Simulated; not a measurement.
# B2FH4N: atomisation energy from a Python script

How much energy holds B2FH4N together? Aim: an atomisation energy, for B2FH4N, run from a script. SMILES: NBBF.

Program: an electronic-structure code, driven from Python. Level of theory: r2SCAN0/def2-SVP. These are calculated values, not measurements.

### 1 Starting point

Bond lengths: N1–B2 1.464 Å, B2–B3 1.644 Å, B3–F4 1.508 Å, N1–H5 1.093 Å, N1–H6 1.038 Å, B2–H7 1.195 Å, B3–H8 1.148 Å. Angles: N1–B2–B3 118.8°, N1–B2–H7 121.7°, B3–B2–H7 119.5°, B2–N1–H5 108.0°, B2–N1–H6 112.5°, H5–N1–H6 104.5°, B2–B3–F4 118.6°, B2–B3–H8 121.3°, F4–B3–H8 119.5°.

The script holds or builds the structure itself.

### 2 The code

The input, tae_b2fh4n.py:

```python
"""Atomisation energy of B2FH4N at the given geometry."""

from collections import Counter

import dft as az
from ase import Atoms


def energy(molecule, charge=0, unpaired=0):
    calc = molecule.calculation().basis(gaussian="def2-SVP").functional("r2scan0")
    if charge:
        calc = calc.charge(charge)
    if unpaired:
        calc = calc.spin("collinear", total=unpaired)
    return calc.run(threads=1).report["free_energy_ev"]

atoms = Atoms(["N", "B", "B", "F", "H", "H", "H", "H"], positions=[
    [-0.8427, 1.0935, 0.0959],
    [0.123, 0.1441, -0.4616],
    [0.3163, -1.3135, 0.2747],
    [1.3756, -2.2509, -0.2467],
    [-0.866, 1.9713, -0.5542],
    [-0.5488, 1.4625, 1.0204],
    [0.7662, 0.4017, -1.4358],
    [-0.2315, -1.5657, 1.2516],
])
b2fh4n = az.Crystal.molecule_from_ase(atoms)

# Hund ground states
unpaired = {"N": 3, "B": 1, "F": 1, "H": 1}
counts = Counter(site.symbol for site in b2fh4n.cartesian_sites)
atom_energy = {s: energy(az.Crystal.molecule().atom(s, (0, 0, 0)), 0, unpaired[s]) for s in counts}
whole = energy(b2fh4n, 0, 0)
for s, e in atom_energy.items():
    print(f"{s:2s} x{counts[s]}  {e:14.5f} eV")
print(f"B2FH4N: {whole:.5f} eV")
split = sum(counts[s] * e for s, e in atom_energy.items()) - whole
print(f"atomisation energy (no zero-point term): {23.060548 * split:.1f} kcal/mol, {split / sum(counts.values()):.3f} eV an atom")
```

### 3 The run

On the command line:

```console
$ python tae_b2fh4n.py
```

The program printed:

```text
N  x1     -1483.45547 eV
B  x2      -669.63914 eV
F  x1     -2710.06882 eV
H  x4       -13.58464 eV
B2FH4N: -5616.85224 eV
atomisation energy (no zero-point term): 685.2 kcal/mol, 3.714 eV an atom
```

Wall time 5.2 s (1 thread of Arm Neoverse V1, shared host); peak memory 0.22 GiB.

### 4 The runs side by side

From the records of these 5 runs:

```
run  system  unpaired or total moment  energy (eV)  <S²>  SCF cycles  CPU time (s)
  1       N                         3   -1483.4555  3.75          10          0.46
  2       B                         1    -669.6391  0.75          22          0.61
  3       F                         1   -2710.0688  0.75          11          0.44
  4       H                         1     -13.5846  0.75           6          0.29
  5  B2FH4N                   not set   -5616.8522  0.00          16           2.8
```

Totals carry meaning only in balanced differences at one level of theory.

### 5 Outcome

| quantity | value |
| --- | --- |
| atomisation energy, no zero point | 685.2 kcal/mol |
| runs compared | 5 |

In words: Zero-point motion and spin-orbit terms of the atoms are left out, and both would lower it. 685.2 kcal/mol from the electronic energies, without the zero-point term. The geometry is a force-field or estimated start, not a minimum of this method, and the basis set is short of its limit. All parts are taken at fixed geometry, without zero-point energy.
